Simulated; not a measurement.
# LiW6S: a trial structure relaxed, part 3 of 3

Where does this trial cell of LiW6S go when cell and atoms are let free?

DFT PBE, scalar-relativistic, plane waves, PAW. Earlier steps stand in the parts before.

### 4 Full relaxation

The end of the coarse run is made exact in the group found at a tolerance of 0.06 Å and reduced to its primitive cell.

input.yaml reads:

```yaml
crystal:
  lattice:
    - [5.1721086215, 0.0, 0.0]
    - [0.0, 5.1721086215, 0.0]
    - [0.0, 0.0, 5.1721086215]
  atoms:
    - { symbol: Li, position: [0.5, 0.5, 0.5] }
    - { symbol: W, position: [0.0, 0.5, 0.5] }
    - { symbol: W, position: [0.5, 0.0, 0.5] }
    - { symbol: W, position: [0.5, 0.5, 0.0] }
    - { symbol: W, position: [0.5, 0.0, 0.0] }
    - { symbol: W, position: [0.0, 0.5, 0.0] }
    - { symbol: W, position: [0.0, 0.0, 0.5] }
    - { symbol: S, position: [0.0, 0.0, 0.0] }
basis:
  ecutwfc: 420
kpoints:
  mp_grid: { grid: [8, 8, 8] }
hamiltonian:
  xc: pbe
scf:
  occupations: { method: gaussian, width: 0.1 }
output:
  forces: true
  stress: true
  eigenvalues: true
relax:
  adjacent_minimum: "off"
  f_tol: 0.01
  max_steps: 80
  cell: { stress_tol: 0.05 }
```

Command:

```
$ dft run input.yaml --threads 1 --pin off --max-ram 2048MiB --backend cpu --events-out ev --progress --plain --runs-dir out
```

The program printed:

```text
Warning: RAYON_NUM_THREADS=1 ignored (pool sized by the plan → 1); use --threads N
Engine: dft, aarch64-unknown-linux-gnu
Pseudopotentials: kind: paw
Pseudopotential: Li, paw, valence charge 3, recommended cutoff 420 eV (normal), Li.paw
Pseudopotential: W, paw, valence charge 14, recommended cutoff 420 eV (normal), W.paw
Pseudopotential: S, paw, valence charge 6, recommended cutoff 420 eV (normal), S.paw
Functional definition: PBE
  parameter kappa = 0.804
  parameter beta = 0.06672455060314922
  exchange = pbe_x(kappa = kappa, mu = beta*pi^2/3)
  correlation = pbe_c(beta = beta)
Crystal: 8 atoms, lattice volume = 138.358 Å³
Basis set: ecut = 420 eV, 2721 PW (Γ), exchange–correlation on 72×72×72 points (8 copies of the dense FFT grid, shifted against one another)
Bands: 56, of which v1, the nominal top of the filled ones, is band 47 counted from 1 (46 counted from 0)
Symmetry: 48 space group operations
Space group: Pm-3m (ITA 221), of the structure as read, at distance tolerance 5.2e-5 Å
k-points: 35 of 512
Non-local potential: Li, projectors of the file, l = 0: 3, l = 1: 2, l = 2: 1
Non-local potential: W, projectors of the file, l = 0: 3, l = 1: 2, l = 2: 2, l = 3: 1
Non-local potential: S, projectors of the file, l = 0: 2, l = 1: 2, l = 2: 2
PAW form: soft (Blöchl's): semilocal exchange-correlation on the pseudo side does not see the compensation charge
PAW one-centre angular grid: Li, 110 points (default); XC on 64 Gauss nodes
PAW one-centre angular grid: W, 590 points (default); XC on 64 Gauss nodes
PAW one-centre angular grid: S, 110 points (default); XC on 64 Gauss nodes
Initial density: superposition of atomic densities (neutral atoms: chi_scale 0, normalization atom), corrected by the library's trained network
Initial wavefunctions: pseudopotential atomic-orbital guess
Functional: x = pbe(κ = 0.804, μ = 0.2195149727645171), c = pbe(β = 0.06672455060314922)
SCF iter   1: F=—  HF=-63404.665772 eV  |F-HF|=—  |Δ(HF+E_count)|=         —  Δρ=1.30e-2  dr2=6.07e-1  ethr=1.77e-3  ⟨swp⟩=5.2  Hψ=7319  notcnv=0
preconditioner: auto → Kerker (q_TF=auto, 2.554 Å⁻¹)  [metal: Δε(μ)=0.011 eV  Ē_g=4.817 eV  σ=0.100 eV  W_gap=0.06  n_scr=32 (ndim 8)  ℏωp=20.7 eV  f_vac=0.000  D(μ)=7.48/eV (n_scr^D=80)]
SCF iter   2: F=—  HF=-63404.591673 eV  |F-HF|=—  |Δ(HF+E_count)|=   7.41e-2  Δρ=6.82e-3  dr2=1.74e-1  ethr=6.53e-4  ⟨swp⟩=1.0  Hψ=2275  notcnv=0  defer=1
SCF iter   3: F=—  HF=-63404.556734 eV  |F-HF|=—  |Δ(HF+E_count)|=   3.49e-2  Δρ=1.26e-3  dr2=5.61e-3  ethr=1.87e-4  ⟨swp⟩=2.0  Hψ=2360  notcnv=0  defer=2
SCF iter   4: F=—  HF=-63404.555172 eV  |F-HF|=—  |Δ(HF+E_count)|=   1.56e-3  Δρ=4.07e-4  dr2=3.52e-4  ethr=6.03e-6  ⟨swp⟩=2.0  Hψ=2475  notcnv=0  defer=2
SCF iter   5: F=—  HF=-63404.555087 eV  |F-HF|=—  |Δ(HF+E_count)|=   8.53e-5  Δρ=9.81e-5  dr2=1.39e-5  ethr=3.78e-7  ⟨swp⟩=2.0  Hψ=3078  notcnv=0  defer=2
SCF iter   6: F=—  HF=-63404.554985 eV  |F-HF|=—  |Δ(HF+E_count)|=   1.02e-4  Δρ=2.19e-5  dr2=7.28e-7  ethr=1.49e-8  ⟨swp⟩=2.0  Hψ=3316  notcnv=0  defer=41
SCF iter   7: F=-63404.554985 eV  HF=-63404.554985 eV  |F-HF|=3.86e-10  |Δ(HF+E_count)|=   5.72e-8  Δρ=4.45e-6  dr2=2.59e-8  ethr=1.08e-10  ⟨swp⟩=10.5  Hψ=8515  notcnv=0
SCF 1 converged in 7 iterations: F = -63404.554985 eV  dr2 = 2.59e-8
relax step   1: F+E_penalty+E_count = -63404.55498479 eV  Δ(F+E_penalty+E_count) = +0.000e0 eV  max|allowed force component| = 1.523e-28 eV/Å  Δτ_max = 0.0000 Å  P = -1.188 GPa  Ω = 138.358 Å³  (7 SCF iters, dr2 threshold 1.00e-7 eV, accepted)
Crystal: 8 atoms, lattice volume = 136.265 Å³
Basis set: ecut = 420 eV, 2601 PW (Γ), exchange–correlation on 72×72×72 points (8 copies of the dense FFT grid, shifted against one another)
Initial density: handed on by an earlier stage of this run
Initial wavefunctions: those handed on with the density
iter 1 solved again at ethr=8.33e-6 eV; its pass at ethr=3.10e-3 eV (dr2=7.75e-3 eV) is discarded
SCF iter   1: F=—  HF=-63404.554704 eV  |F-HF|=—  |Δ(HF+E_count)|=         —  Δρ=1.31e-3  dr2=7.58e-3  ethr=8.33e-6  ⟨swp⟩=1.3  Hψ=8914  notcnv=0
preconditioner: auto → Kerker (q_TF=auto, 2.560 Å⁻¹)  [metal: Δε(μ)=0.040 eV  Ē_g=4.851 eV  σ=0.100 eV  W_gap=0.21  n_scr=32 (ndim 8)  ℏωp=20.9 eV  f_vac=0.000  D(μ)=6.80/eV (n_scr^D=80)]
SCF iter   2: F=—  HF=-63404.553923 eV  |F-HF|=—  |Δ(HF+E_count)|=   7.81e-4  Δρ=6.84e-4  dr2=2.12e-3  ethr=8.16e-6  ⟨swp⟩=1.1  Hψ=1962  notcnv=0
SCF iter   3: F=—  HF=-63404.553543 eV  |F-HF|=—  |Δ(HF+E_count)|=   3.80e-4  Δρ=1.38e-4  dr2=5.56e-5  ethr=2.28e-6  ⟨swp⟩=2.0  Hψ=2582  notcnv=0
SCF iter   4: F=—  HF=-63404.553449 eV  |F-HF|=—  |Δ(HF+E_count)|=   9.44e-5  Δρ=3.58e-5  dr2=1.82e-6  ethr=5.98e-8  ⟨swp⟩=2.0  Hψ=2677  notcnv=0
iter 5 did not close the SCF: its close was put off for the readings that it lacked (scf_convergence_deferred on its scf_iter line)
SCF iter   5: F=-63404.553449 eV  HF=-63404.553449 eV  |F-HF|=3.28e-8  |Δ(HF+E_count)|=   1.32e-7  Δρ=5.88e-6  dr2=7.31e-8  ethr=1.96e-9  ⟨swp⟩=2.0  Hψ=2695  notcnv=0
SCF iter   6: F=-63404.553449 eV  HF=-63404.553449 eV  |F-HF|=2.10e-9  |Δ(HF+E_count)|=   8.14e-9  Δρ=1.43e-6  dr2=4.25e-9  ethr=7.86e-11  ⟨swp⟩=1.8  Hψ=5738  notcnv=0
the search or the solves at the SCF's close seem to have found levels that the self-consistency loop had missed (the run counts 3). By its estimate they hold under 1e-12 electrons; where the run keeps them, the occupations were computed again with them
SCF 2 converged in 6 iterations: F = -63404.553449 eV  dr2 = 4.25e-9
relax step   2: F+E_penalty+E_count = -63404.55344855 eV  Δ(F+E_penalty+E_count) = +1.536e-3 eV  max|allowed force component| = 2.077e-29 eV/Å  Δτ_max = 0.0000 Å  P = +1.555 GPa  Ω = 136.265 Å³  energy of the carried Pulay correction = +6.151e-4 eV  (6 SCF iters, dr2 threshold 8.00e-7 eV, rejected (line search))
Crystal: 8 atoms, lattice volume = 137.443 Å³
iter 1 solved again at ethr=3.00e-6 eV; its pass at ethr=3.10e-3 eV (dr2=2.79e-3 eV) is discarded
SCF iter   1: F=—  HF=-63404.559188 eV  |F-HF|=—  |Δ(HF+E_count)|=         —  Δρ=7.51e-4  dr2=2.53e-3  ethr=3.00e-6  ⟨swp⟩=2.0  Hψ=8471  notcnv=0
preconditioner: auto → Kerker (q_TF=auto, 2.556 Å⁻¹)  [metal: Δε(μ)=0.012 eV  Ē_g=4.818 eV  σ=0.100 eV  W_gap=0.07  n_scr=32 (ndim 8)  ℏωp=20.8 eV  f_vac=0.000  D(μ)=7.18/eV (n_scr^D=80)]
SCF iter   2: F=—  HF=-63404.558930 eV  |F-HF|=—  |Δ(HF+E_count)|=   2.58e-4  Δρ=3.81e-4  dr2=6.59e-4  ethr=2.72e-6  ⟨swp⟩=1.1  Hψ=1963  notcnv=0
SCF iter   3: F=—  HF=-63404.558806 eV  |F-HF|=—  |Δ(HF+E_count)|=   1.24e-4  Δρ=8.18e-5  dr2=2.47e-5  ethr=7.09e-7  ⟨swp⟩=2.0  Hψ=2473  notcnv=0
SCF iter   4: F=—  HF=-63404.558714 eV  |F-HF|=—  |Δ(HF+E_count)|=   9.21e-5  Δρ=2.51e-5  dr2=1.04e-6  ethr=2.66e-8  ⟨swp⟩=2.0  Hψ=2646  notcnv=0
SCF iter   5: F=—  HF=-63404.558712 eV  |F-HF|=—  |Δ(HF+E_count)|=   2.30e-6  Δρ=4.72e-6  dr2=4.52e-8  ethr=1.12e-9  ⟨swp⟩=2.0  Hψ=2547  notcnv=0
SCF iter   6: F=—  HF=-63404.558712 eV  |F-HF|=—  |Δ(HF+E_count)|=   8.38e-9  Δρ=1.14e-6  dr2=2.92e-9  ethr=4.86e-11  ⟨swp⟩=2.0  Hψ=2685  notcnv=0
SCF iter   7: F=—  HF=-63404.558712 eV  |F-HF|=—  |Δ(HF+E_count)|=  8.00e-10  Δρ=3.02e-7  dr2=2.10e-10  ethr=3.14e-12  ⟨swp⟩=2.0  Hψ=3388  notcnv=0
SCF iter   8: F=-63404.558712 eV  HF=-63404.558712 eV  |F-HF|=5.09e-11  |Δ(HF+E_count)|=  3.64e-11  Δρ=7.58e-8  dr2=7.48e-12  ethr=1.00e-12  ⟨swp⟩=4.7  Hψ=6255  notcnv=0
SCF 3 converged in 8 iterations: F = -63404.558712 eV  dr2 = 7.48e-12
relax step   3: F+E_penalty+E_count = -63404.55871180 eV  Δ(F+E_penalty+E_count) = -3.727e-3 eV  max|allowed force component| = 3.491e-29 eV/Å  Δτ_max = 0.0000 Å  P = -0.017 GPa  Ω = 137.443 Å³  energy of the carried Pulay correction = +2.676e-4 eV  (8 SCF iters, accepted)
Initial wavefunctions: pseudopotential atomic-orbital guess (no wavefunctions were taken with the density)
iter 1 solved again at ethr=1.42e-8 eV; its pass at ethr=3.10e-3 eV (dr2=1.32e-5 eV) is discarded
SCF iter   1: F=—  HF=-63404.558521 eV  |F-HF|=—  |Δ(HF+E_count)|=         —  Δρ=1.55e-5  dr2=5.88e-8  ethr=1.42e-8  ⟨swp⟩=4.1  Hψ=13453  notcnv=0
preconditioner: auto → Kerker (q_TF=auto, 2.556 Å⁻¹)  [metal: Δε(μ)=0.007 eV  Ē_g=4.815 eV  σ=0.100 eV  W_gap=0.04  n_scr=32 (ndim 8)  ℏωp=20.8 eV  f_vac=0.000  D(μ)=7.05/eV (n_scr^D=80)]
SCF iter   2: F=—  HF=-63404.558433 eV  |F-HF|=—  |Δ(HF+E_count)|=   8.86e-5  Δρ=8.40e-6  dr2=1.55e-8  ethr=6.33e-11  ⟨swp⟩=2.4  Hψ=3741  notcnv=0
SCF iter   3: F=—  HF=-63404.558433 eV  |F-HF|=—  |Δ(HF+E_count)|=   4.63e-9  Δρ=2.55e-6  dr2=1.40e-9  ethr=1.66e-11  ⟨swp⟩=2.0  Hψ=3603  notcnv=0
iter 4 did not close the SCF: its close was put off for the readings that it lacked (scf_convergence_deferred on its scf_iter line)
SCF iter   4: F=-63404.558433 eV  HF=-63404.558433 eV  |F-HF|=4.37e-11  |Δ(HF+E_count)|=  6.40e-10  Δρ=1.58e-7  dr2=3.04e-11  ethr=1.50e-12  ⟨swp⟩=2.3  Hψ=3627  notcnv=0
iter 5 did not close the SCF: its close was put off for the readings that it lacked (scf_convergence_deferred on its scf_iter line)
SCF iter   5: F=-63404.558433 eV  HF=-63404.558433 eV  |F-HF|=0.00e0  |Δ(HF+E_count)|=  2.18e-11  Δρ=4.95e-8  dr2=7.00e-12  ethr=1.00e-12  ⟨swp⟩=1.0  Hψ=1960  notcnv=0
iter 6 did not close the SCF: its close was put off for the readings that it lacked (scf_convergence_deferred on its scf_iter line)
SCF iter   6: F=-63404.558433 eV  HF=-63404.558433 eV  |F-HF|=7.28e-12  |Δ(HF+E_count)|=  7.28e-12  Δρ=2.39e-8  dr2=1.27e-12  ethr=1.00e-12  ⟨swp⟩=1.0  Hψ=1960  notcnv=0
iter 7 did not close the SCF: its close was put off for the readings that it lacked (scf_convergence_deferred on its scf_iter line)
SCF iter   7: F=-63404.558433 eV  HF=-63404.558433 eV  |F-HF|=4.37e-11  |Δ(HF+E_count)|=  2.91e-11  Δρ=9.95e-9  dr2=1.90e-13  ethr=1.00e-12  ⟨swp⟩=1.0  Hψ=1960  notcnv=0
SCF iter   8: F=-63404.558433 eV  HF=-63404.558433 eV  |F-HF|=1.46e-11  |Δ(HF+E_count)|=  4.37e-11  Δρ=1.72e-9  dr2=6.81e-15  ethr=1.00e-12  ⟨swp⟩=1.7  Hψ=4143  notcnv=0
SCF 4 converged in 8 iterations: F = -63404.558433 eV  dr2 = 6.81e-15
relax step   4: F+E_penalty+E_count = -63404.55843268 eV  Δ(F+E_penalty+E_count) = +2.791e-4 eV  max|allowed force component| = 9.762e-30 eV/Å  Δτ_max = 0.0000 Å  P = -0.017 GPa  Ω = 137.443 Å³  stress off target by 1.67e-2 GPa  SCF on the basis re-selected at this cell (its energy is not comparable with the rows above)  (8 SCF iters)
basis re-selected at this cell: Δ(F+E_penalty+E_count) = +2.791e-4 eV, ΔP = +0.000 GPa vs the last step (what re-selecting the basis moved, of the pressure what is left beyond the Pulay correction that the steps carried, after the strain that the cell walked since its last selection, with what the two solves' SCF thresholds leave and, on support functions, any second-order correction that the steps lacked; it is no measure of the basis error at this ecutwfc). This SCF's stress stands 1.67e-2 GPa from its target on what of the cell is left free (relax.cell.stress_tol is 5.00e-2 GPa) and its largest allowed force component is 9.76e-30 eV/Å (relax.f_tol is 1.00e-2 eV/Å): within both
SCF converged after 8 iterations
Free energy (F): -63404.558433 eV
Harris-Foulkes:  -63404.558433 eV  (|F-HF|=1.46e-11)
Internal energy: -63404.523186 eV  (E = F + TS)
E sigma→0 (E₀):  -63404.540809 eV
Entropy (-TS):   -0.035247 eV (-4.406 meV/atom)
Fermi energy:    16.591347 eV
--- Per-component energies (eV) ---
  E_band       = -958.552543
  E_kinetic    = 2821.554640
  E_local      = -5317.509405  (includes V_loc(G=0)·N_el)
  E_nonlocal   = 13.751989
  E_hartree    = 1908.067031
  E_xc         = -1700.246484
  E_vxc        = -1522.391389  (∫ρ·V_xc dr)
  E_paw        = -51999.135825  (= ΣΔE_a)
  E_vpaw       = -770.092084  (= ΣTr[D̂ρ^β])
  E_aug_tail   = -0.000356  (compensation charges beyond the density's cutoff)
  E_ewald      = -9131.004777
  E_smearing   = -0.035247  (= −TS)
  E_closure    = -0.000000  (closes the sum)
  Σ components = -63404.558433   (vs F -63404.558433, Δ=0.00e0)
--- Forces (eV/Å), atoms counted from 1 ---
  atom   1  Li     0.00000000     0.00000000     0.00000000
  atom   2  W      0.00000000     0.00000000    -0.00000000
  atom   3  W      0.00000000     0.00000000     0.00000000
  atom   4  W     -0.00000000    -0.00000000    -0.00000000
  atom   5  W     -0.00000000     0.00000000     0.00000000
  atom   6  W     -0.00000000    -0.00000000    -0.00000000
  atom   7  W      0.00000000     0.00000000    -0.00000000
  atom   8  S     -0.00000000     0.00000000    -0.00000000
  max |Σ_I F_I| component: 1.08e-29 eV/Å
--- Stress (GPa, compression-positive) ---
       -0.016665       0.000000      -0.000000
        0.000000      -0.016665       0.000000
       -0.000000       0.000000      -0.016665
  P = ⅓ Tr σ = -0.0167 GPa (-0.167 kbar)
--- Band table (eV; the first three rows and the last of 35) ---
  k-point 0: bands = ["-57.4920", "-57.4640", "-57.4640", "-57.0618", "-57.0618", "-57.0390", "-28.4632", "-22.2603", "-22.2603", "-22.2603", "-22.2032", "-22.2032", "-22.2032", "-21.9451", "-21.9451", "-21.9451", "-21.4441", "-21.4441", "-21.4441", "-20.7185", "-20.7185", "-20.7185", "-20.7139", "-20.7139", "-20.7139", "1.5264", "9.6862", "11.6999", "11.6999", "11.6999", "11.9176", "11.9176", "11.9176", "11.9558", "11.9558", "12.7575", "12.7575", "13.1925", "13.6063", "13.6063", "13.6063", "14.2091", "16.4393", "16.4393", "17.4061", "17.4061", "17.4061", "17.7129", "17.7129", "17.7129", "18.2787", "18.2787", "18.6377", "18.6377", "18.6377", "18.9012"]
  k-point 1: bands = ["-57.4903", "-57.4645", "-57.4627", "-57.0631", "-57.0614", "-57.0405", "-28.4634", "-22.2569", "-22.2569", "-22.2154", "-22.2036", "-22.2036", "-22.1532", "-21.9467", "-21.9467", "-21.9416", "-21.4451", "-21.4451", "-21.4431", "-20.7772", "-20.7719", "-20.7186", "-20.7186", "-20.7144", "-20.7144", "1.5660", "9.7309", "11.2358", "11.4669", "11.4669", "11.9662", "12.1345", "12.1354", "12.2154", "12.2154", "12.7656", "12.9184", "13.2736", "13.5292", "13.7428", "13.7428", "14.2501", "16.4179", "16.6571", "16.9105", "16.9409", "16.9409", "17.7378", "17.9613", "17.9613", "18.2544", "18.6069", "18.6818", "18.6818", "18.6836", "19.1692"]
  k-point 2: bands = ["-57.4859", "-57.4663", "-57.4596", "-57.0664", "-57.0602", "-57.0445", "-28.4639", "-22.2477", "-22.2477", "-22.2058", "-22.2058", "-22.1002", "-22.0110", "-21.9508", "-21.9508", "-21.9203", "-21.4475", "-21.4475", "-21.4399", "-20.9407", "-20.9327", "-20.7190", "-20.7190", "-20.7157", "-20.7157", "1.6651", "9.6936", "10.8224", "11.2315", "11.2315", "12.1010", "12.1059", "12.5022", "12.6317", "12.6317", "12.7848", "13.3221", "13.3431", "13.6646", "14.1387", "14.1387", "14.3923", "15.9559", "16.3345", "16.3345", "16.3661", "17.5085", "17.6097", "17.6097", "17.8066", "18.1963", "18.5241", "18.6682", "18.9827", "18.9827", "19.8269"]
  k-point 34: bands = ["-57.4562", "-57.4562", "-57.4562", "-57.0723", "-57.0723", "-57.0723", "-28.4676", "-22.0371", "-21.9446", "-21.9446", "-21.6667", "-21.6667", "-21.6667", "-21.6289", "-21.6289", "-21.6289", "-21.4961", "-21.4326", "-21.4326", "-21.3613", "-21.3613", "-21.3613", "-21.3237", "-21.3237", "-21.3237", "2.3857", "9.4784", "9.4784", "9.4784", "12.7104", "12.7104", "12.7104", "13.4131", "14.8088", "14.8088", "14.8088", "14.8404", "15.5675", "15.5675", "15.5675", "15.8541", "15.8541", "15.8541", "15.9810", "15.9810", "15.9810", "16.5385", "16.5385", "16.5975", "16.5975", "17.4641", "17.4641", "17.4641", "17.7986", "17.7986", "17.7986"]
--- Relaxed structure (3 steps of the walk, 2 accepted, 1 SCFs on fresh bases) ---
  F+E_penalty+E_count = -63404.55843268 eV   max|allowed force component| = 9.762e-30 eV/Å   (the final SCF, on the basis selected at the relaxed cell)
  cell:  # Å, volume = 137.4431 Å³
    - [5.160688578707515, -2.5679065925163143e-34, -5.135813185032629e-34]
    - [-7.703719777548943e-34, 5.160688578707515, 0.0]
    - [5.135813185032629e-34, 0.0, 5.160688578707515]
  atoms:
    - { symbol: Li, position: [0.5, 0.5, 0.5] }
    - { symbol: W, position: [6.194827134463287e-46, 0.5, 0.5] }
    - { symbol: W, position: [0.5, -1.3829419162959039e-46, 0.5] }
    - { symbol: W, position: [0.5, 0.5, -7.479464764722e-47] }
    - { symbol: W, position: [0.5, -1.4958394976501982e-46, -1.83565480289132e-47] }
    - { symbol: W, position: [-3.79596735186134e-46, 0.5, -1.8344468468350942e-47] }
    - { symbol: W, position: [-4.190895065424563e-46, 3.1044485100286217e-47, 0.5] }
    - { symbol: S, position: [-3.513671268168758e-46, 1.552224255014311e-46, 1.2841127927845663e-46] }
```

Wall time 62 s (1 thread of Arm Neoverse V2, shared host); peak memory 0.5 GiB.

The steps of the relaxation:

```
step  E - E(step 1) (eV/cell)  largest force component (eV/Å)  pressure (GPa)  volume (Å³)
   1                   0.0000                          0.0000           -1.19       138.36
   2                   0.0015                          0.0000            1.55       136.26
   3                  -0.0037                          0.0000           -0.02       137.44
   4                  -0.0034                          0.0000           -0.02       137.44
```

Step 1 is the start. Step 4 repeats the geometry before it on a plane-wave basis chosen anew for that cell, so its energy need not be comparable with the rows above. Step 2 was tried and not accepted.

|  | before | after | change |
| --- | --- | --- | --- |
| a (Å) | 5.172 | 5.161 | -0.2 % |
| b (Å) | 5.172 | 5.161 | -0.2 % |
| c (Å) | 5.172 | 5.161 | -0.2 % |
| volume (Å³/atom) | 17.29 | 17.18 | -0.7 % |
| shortest distance (Å) | 2.586 | 2.580 | -0.2 % |
| space group (0.01 Å) | Pm-3m | Pm-3m | same |

Forces and stress were held to the start's 48 operations: a distortion of lower symmetry was not tested.

### 5 Outcome

The summary covers parts 1 to 3. Changes of volume or cell count from the first structure of part 1.

| quantity | value |
| --- | --- |
| symmetry at the end (tolerance 0.05 Å) | space group Pm-3m (No. 221) |
| conventional cell | a = 5.161 Å, b = 5.161 Å, c = 5.161 Å, α = 90.00°, β = 90.00°, γ = 90.00° |
| volume | 17.18 Å³/atom |
| energy over the elements | +1.39 eV/atom |
| gap on the mesh | none (metal) |

**Reading.** The space group Pm-3m (No. 221) is kept, and the volume per atom grows by 65.3 % from the first guess. With a positive formation energy it can't be a ground state. No finished test with a distortion of lower symmetry is shown, so the end may be a saddle point. The runs treat W without spin-orbit coupling. Other magnetic orders were not searched.
